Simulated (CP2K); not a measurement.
# SnH3O3F (SMILES [OH][Sn]([OH])([OH])[F]): AM1

What is the energy difference between two shapes of SnH3O3F at AM1? 

The results are computed with CP2K 2026.2.

6 further runs of the same task are left out: 2 that didn't finish, 4 set aside as unsound or not needed.

## (1) The system as given

SnH3O3F: 8 atoms, total charge 0, spin state singlet. SMILES: `[OH][Sn]([OH])([OH])[F]`. Geometry: a GFN2-xTB relaxation, a rough one for these elements and not checked as a minimum. This is one conformer, not always the lowest.

Bond lengths: O1–Sn2 1.874 Å, Sn2–O3 1.874 Å, Sn2–O4 1.874 Å, Sn2–F5 1.899 Å, O1–H6 0.960 Å, O3–H7 0.960 Å, O4–H8 0.960 Å. Angles: O1–Sn2–O3 112.6°, O1–Sn2–O4 112.3°, O1–Sn2–F5 106.3°, O3–Sn2–O4 112.6°, O3–Sn2–F5 105.9°, O4–Sn2–F5 106.4°, Sn2–O1–H6 114.8°, Sn2–O3–H7 114.8°, Sn2–O4–H8 114.9°.

## (2) Energy and forces at AM1

File calc.inp:

```
&GLOBAL
    PROJECT calc
    RUN_TYPE ENERGY_FORCE
    PRINT_LEVEL MEDIUM
&END GLOBAL

&FORCE_EVAL
    METHOD QUICKSTEP
    &DFT
        CHARGE 0
        MULTIPLICITY 1
        # Quickstep
        &QS
            METHOD AM1
            EPS_DEFAULT 1.0E-10
            &SE
                &COULOMB
                    CUTOFF [angstrom] 50
                    RC_RANGE [angstrom] 0
                &END COULOMB
                &EXCHANGE
                    CUTOFF [angstrom] 50
                    RC_RANGE [angstrom] 0
                &END EXCHANGE
            &END SE
        &END QS
        &POISSON
            PERIODIC NONE
            POISSON_SOLVER ANALYTIC
        &END POISSON
        # self-consistent field
        &SCF
            SCF_GUESS ATOMIC
            EPS_SCF 1.0E-07
            MAX_SCF 40
            &OT ON
                MINIMIZER DIIS
                PRECONDITIONER FULL_SINGLE_INVERSE
            &END OT
            &OUTER_SCF
                EPS_SCF 1.0E-07
                MAX_SCF 8
            &END OUTER_SCF
        &END SCF
        # extra output
        &PRINT
            &MOMENTS
                PERIODIC F
                REFERENCE COM
                MAX_MOMENT 1
            &END MOMENTS
            &MO_CUBES
                NLUMO 3
                NHOMO -1
                WRITE_CUBE F
            &END MO_CUBES
            &HIRSHFELD OFF
            &END HIRSHFELD
        &END PRINT
    &END DFT
    &SUBSYS
        &CELL
            ABC [angstrom] 11.7 12 10.7
            PERIODIC NONE
        &END CELL
        &COORD
            O      3.997335     7.062880     6.435905
            Sn     5.381415     5.983150     5.778585
            O      6.992475     6.235660     6.702235
            O      4.887575     4.178690     5.670955
            F      5.705775     6.555870     3.997765
            H      4.238205     7.980080     6.585555
            H      7.702665     5.643980     6.443405
            H      4.007305     4.019920     5.321405
        &END COORD
    &END SUBSYS
    # extra output
    &PRINT
        &FORCES ON
        &END FORCES
    &END PRINT
&END FORCE_EVAL
```

Started as:

```
$ OMP_NUM_THREADS=1 cp2k.psmp -i calc.inp > calc.out 2>&1
```

Output (excerpt; [...] marks lines left out):

```text
CP2K| version string:                                       CP2K version 2026.2
[...]
 GLOBAL| Method name                                                        CP2K
[...]
 GLOBAL| Run type                                                   ENERGY_FORCE
[...]
                             - Atoms:                                          8
[...]
                             - Spherical basis functions:                     23
[...]
 Number of electrons:                                                         32
[...]
     1 OT DIIS     0.80E-01    0.0     0.31689136       -52.8803204448 -5.29E+01
[...]
    19 OT DIIS     0.80E-01    0.0     0.00000009       -57.6886487292 -1.71E-12
  *** SCF run converged in    19 steps ***
  Core-core repulsion energy [eV]:                           2228.47906672339741
  Core Hamiltonian energy [eV]:                             -2698.03853342834645
  Two-electron integral energy [eV]:                        -2200.45699606376911
  Electronic energy [eV]:                                   -3798.26703146023101
  Total energy [eV]:                                        -1569.78796473683360
  Atomic reference energy [eV]:                              1563.94345052171980
  Heat of formation [kcal/mol]:                              -134.77771029025681
[...]
 SE_DIPOLE| Moment [Debye]          0.11257122       0.13194019      -0.48411072
 SE_DIPOLE| Derivative [a.u.]       0.00000000       0.00000000       0.00000000
 *** WARNING in qs_scf_post_se.F:140 :: Printing of MO cube files not ***
 *** implemented for Semi-Empirical method.                           ***
 ENERGY| Total FORCE_EVAL ( QS ) energy [hartree]            -57.688648729220233
 FORCES| Atomic forces [hartree/bohr]
 FORCES|   Atom     x               y               z               |f|
 FORCES|      1 -5.69868412E-02  5.63077302E-02  3.04789935E-02   8.57148155E-02
 FORCES|      2  1.11676148E-02  2.00200108E-02 -6.20936819E-02   6.61901940E-02
 FORCES|      3  7.70185888E-02  4.22662608E-03  3.75745485E-02   8.57996159E-02
 FORCES|      4 -3.12781828E-02 -7.98539734E-02 -7.97725390E-03   8.61314017E-02
 FORCES|      5  1.00359123E-03  1.78255722E-03 -5.55482303E-03   5.91952401E-03
 FORCES|      6 -4.24635577E-03 -7.53918104E-03 -2.01216542E-04   8.65513005E-03
 FORCES|      7 -4.71410793E-03  5.87676347E-03  4.05606481E-03   8.55633241E-03
 FORCES|      8  8.03569281E-03 -8.20533343E-04  3.71736858E-03   8.89182001E-03
 FORCES| Sum     6.03683770E-16 -1.66533454E-16 -1.72778458E-15
 FORCES| Total atomic force                                       1.83777231E-15
[...]
```

It took 0.73 s on 1 thread of Arm Neoverse V1, shared host.

## (3) The distorted shape, same level

File calc.inp:

```
&GLOBAL
 PROJECT calc
 RUN_TYPE ENERGY_FORCE
 PRINT_LEVEL MEDIUM
&END GLOBAL

&FORCE_EVAL
 METHOD QUICKSTEP
 &DFT
  CHARGE 0
  MULTIPLICITY 1
  &QS
   METHOD AM1
   EPS_DEFAULT 1.0E-10
   &SE
    &COULOMB
     CUTOFF [angstrom] 50
     RC_RANGE [angstrom] 0
    &END COULOMB
    &EXCHANGE
     CUTOFF [angstrom] 50
     RC_RANGE [angstrom] 0
    &END EXCHANGE
   &END SE
  &END QS
  &POISSON
   PERIODIC NONE
   POISSON_SOLVER ANALYTIC
  &END POISSON
  &SCF
   SCF_GUESS ATOMIC
   EPS_SCF 1.0E-07
   MAX_SCF 40
   &OT ON
    MINIMIZER DIIS
    PRECONDITIONER FULL_SINGLE_INVERSE
   &END OT
   &OUTER_SCF
    EPS_SCF 1.0E-07
    MAX_SCF 8
   &END OUTER_SCF
  &END SCF
  &PRINT
   &MOMENTS
    PERIODIC F
    REFERENCE COM
    MAX_MOMENT 1
   &END MOMENTS
   &MO_CUBES
    NLUMO 3
    NHOMO -1
    WRITE_CUBE F
   &END MO_CUBES
   &HIRSHFELD OFF
   &END HIRSHFELD
  &END PRINT
 &END DFT
 &SUBSYS
  &CELL
   ABC [angstrom] 11.7 11.9 10.8
   PERIODIC NONE
  &END CELL
  &COORD
   O      4.007839     6.806299     6.544047
   Sn     5.247418     5.940670     5.839422
   O      6.960972     6.172452     6.822006
   O      4.829202     4.059738     5.702123
   F      5.804011     6.356596     3.977994
   H      4.375126     7.914064     6.664091
   H      7.692161     5.429322     6.365551
   H      4.084354     3.985936     5.424795
  &END COORD
 &END SUBSYS
 &PRINT
  &FORCES ON
  &END FORCES
 &END PRINT
&END FORCE_EVAL
```

Started as:

```
$ OMP_NUM_THREADS=1 cp2k.psmp -i calc.inp -o calc.out
```

Output (excerpt; [...] marks lines left out):

```text
CP2K| version string:                                       CP2K version 2026.2
[...]
 GLOBAL| Method name                                                        CP2K
[...]
 GLOBAL| Run type                                                   ENERGY_FORCE
[...]
                             - Atoms:                                          8
[...]
                             - Spherical basis functions:                     23
[...]
 Number of electrons:                                                         32
[...]
     1 OT DIIS     0.80E-01    0.0     0.31435336       -52.8531323543 -5.29E+01
[...]
    25 OT DIIS     0.80E-01    0.0     0.00000007       -57.5607003426 -7.53E-13
  *** SCF run converged in    25 steps ***
  Core-core repulsion energy [eV]:                           2216.73055834632805
  Core Hamiltonian energy [eV]:                             -2694.01398165613864
  Two-electron integral energy [eV]:                        -2178.04577753248714
  Electronic energy [eV]:                                   -3783.03687042238198
  Total energy [eV]:                                        -1566.30631207605438
  Atomic reference energy [eV]:                              1563.94345052171980
  Heat of formation [kcal/mol]:                               -54.48888621103133
[...]
 *** WARNING in qs_scf_post_se.F:140 :: Printing of MO cube files not ***
 *** implemented for Semi-Empirical method.                           ***
 ENERGY| Total FORCE_EVAL ( QS ) energy [hartree]            -57.560700342650321
 FORCES| Atomic forces [hartree/bohr]
 FORCES|   Atom     x               y               z               |f|
 FORCES|      1 -1.50655043E-01  2.41871487E-01  1.14217569E-01   3.06992526E-01
 FORCES|      2  2.06925777E-01 -9.30618524E-02 -1.40297521E-01   2.66762404E-01
 FORCES|      3  8.16541364E-02 -6.56581452E-02 -3.36624735E-02   1.10052497E-01
 FORCES|      4  1.61499673E-01 -2.23310297E-02  6.15547147E-02   1.74269338E-01
 FORCES|      5 -1.05848357E-02 -3.05216754E-03  2.69745962E-02   2.91373182E-02
 FORCES|      6 -4.22085117E-02 -9.45519260E-02 -4.68270664E-03   1.03651112E-01
 FORCES|      7 -6.63420324E-02  6.88455313E-02  4.28293902E-02   1.04763205E-01
 FORCES|      8 -1.80289164E-01 -3.20618973E-02 -6.69335686E-02   1.94967306E-01
 FORCES| Sum     0.00000000E+00 -1.05471187E-15 -4.02455846E-16
 FORCES| Total atomic force                                       1.12888788E-15
[...]
```

It took 0.8 s on 1 thread of Arm Neoverse V1, shared host.

## (4) What came out

Level: AM1.

| quantity | value |
| --- | --- |
| first shape: total energy | -57.68865 Eh |
| first shape: dipole moment | 0.51 D |
| first shape: heat of formation at this unrelaxed shape | -134.8 kcal/mol |
| first shape: largest force on an atom | 4.429 eV/Å |
| distorted shape: total energy | -57.56070 Eh |
| distorted shape: dipole moment | 2.20 D |
| distorted shape: heat of formation at this unrelaxed shape | -54.5 kcal/mol |
| distorted shape: largest force on an atom | 15.786 eV/Å |
| energy change with the atoms displaced | 3.482 eV |

What this shows: With the atoms displaced the energy rises by 3.48 eV (336 kJ/mol). The first shape isn't relaxed at this level, so the change isn't measured from a minimum. The largest force (first shape) is 4.43 eV/Å: the shape isn't a stationary point for this species at this level.
